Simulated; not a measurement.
This script drives the program's Python interface.

The script, `ch3alfga.py`:
```python
"""Potential curve of CH3AlFGa along one bond."""

import dft as az
from ase import Atoms
import numpy as np

BASIS = "def2-SVP"
XC = "r2scan"


def main() -> None:
    atoms = Atoms(["F", "C", "Al", "Ga", "H", "H", "H"], positions=[
        (-0.7663, -1.8581, 0.3713),
        (-0.3423, -0.8021, -0.45),
        (0.3783, 0.6582, 0.6708),
        (0.4101, 0.6336, -1.3626),
        (0.4585, -1.2049, -1.1299),
        (0.7448, 1.2663, 2.1277),
        (-0.8219, 1.2391, -0.273),
    ])
    system = az.Crystal.molecule_from_ase(atoms)

    symbols = [site.symbol for site in system.cartesian_sites]
    start = np.array([site.position_ang for site in system.cartesian_sites])
    axis = (start[4] - start[1]) / np.linalg.norm(start[4] - start[1])
    moving = [4]
    lengths, energies = [0.99, 1.035, 1.08, 1.125, 1.17, 1.215, 1.26, 1.328], []
    for length in lengths:
        xyz = start.copy()
        xyz[moving] += (length - np.linalg.norm(start[4] - start[1])) * axis
        point = az.Crystal.molecule()
        for symbol, place in zip(symbols, xyz):
            point = point.atom(symbol, place.tolist())
        base = point.calculation().basis(gaussian=BASIS).functional(XC)
        rep = base.run(threads=1, backend="cpu").report
        energies.append(rep["free_energy_ev"])
        print(f"r = {length:6.3f} A  E = {energies[-1]:.5f} eV  <S^2> = {abs(rep['mean_field']['state']['spin_squared']):.3f}")

    # quartic fit about the minimum
    fit = np.polynomial.Polynomial.fit(lengths, np.array(energies) - min(energies), 4).convert()
    roots = [r.real for r in fit.deriv().roots() if abs(r.imag) < 1e-9 and fit.deriv(2)(r.real) > 0]
    r_e = min(roots, key=lambda r: abs(r - lengths[int(np.argmin(energies))]))
    print(f"minimum of the fit at {r_e:.4f} A, force constant {fit.deriv(2)(r_e):.2f} eV/A^2")


if __name__ == "__main__":
    main()
```

It is started by `python ch3alfga.py`. How long does it take on 1 thread of Arm Neoverse V1, on a shared host, and how much memory does it need?

It took about 44 s, with a peak of 0.22 GiB, for 8 runs of the engine.

Running `python ch3alfga.py` prints:
```text
r =  0.990 A  E = -62757.49113 eV  <S^2> = 0.000
r =  1.035 A  E = -62757.68450 eV  <S^2> = 0.000
r =  1.080 A  E = -62757.78529 eV  <S^2> = 0.000
r =  1.125 A  E = -62757.81566 eV  <S^2> = 0.000
r =  1.170 A  E = -62757.79305 eV  <S^2> = 0.000
r =  1.215 A  E = -62757.73123 eV  <S^2> = 0.000
r =  1.260 A  E = -62757.64096 eV  <S^2> = 0.000
r =  1.328 A  E = -62757.46874 eV  <S^2> = 0.000
minimum of the fit at 1.1259 A, force constant 26.02 eV/A^2
```

Caveats:
- Total energies depend on the basis set; only differences at equal settings carry meaning.
- The rest of the molecule is held rigid at a force-field or estimated start geometry, and the basis set is modest; single-reference methods fail as a bond breaks.
- The orbitals are restricted, so S² is zero by construction.

(Lines on the test bed's own set-up are left out of the output.)
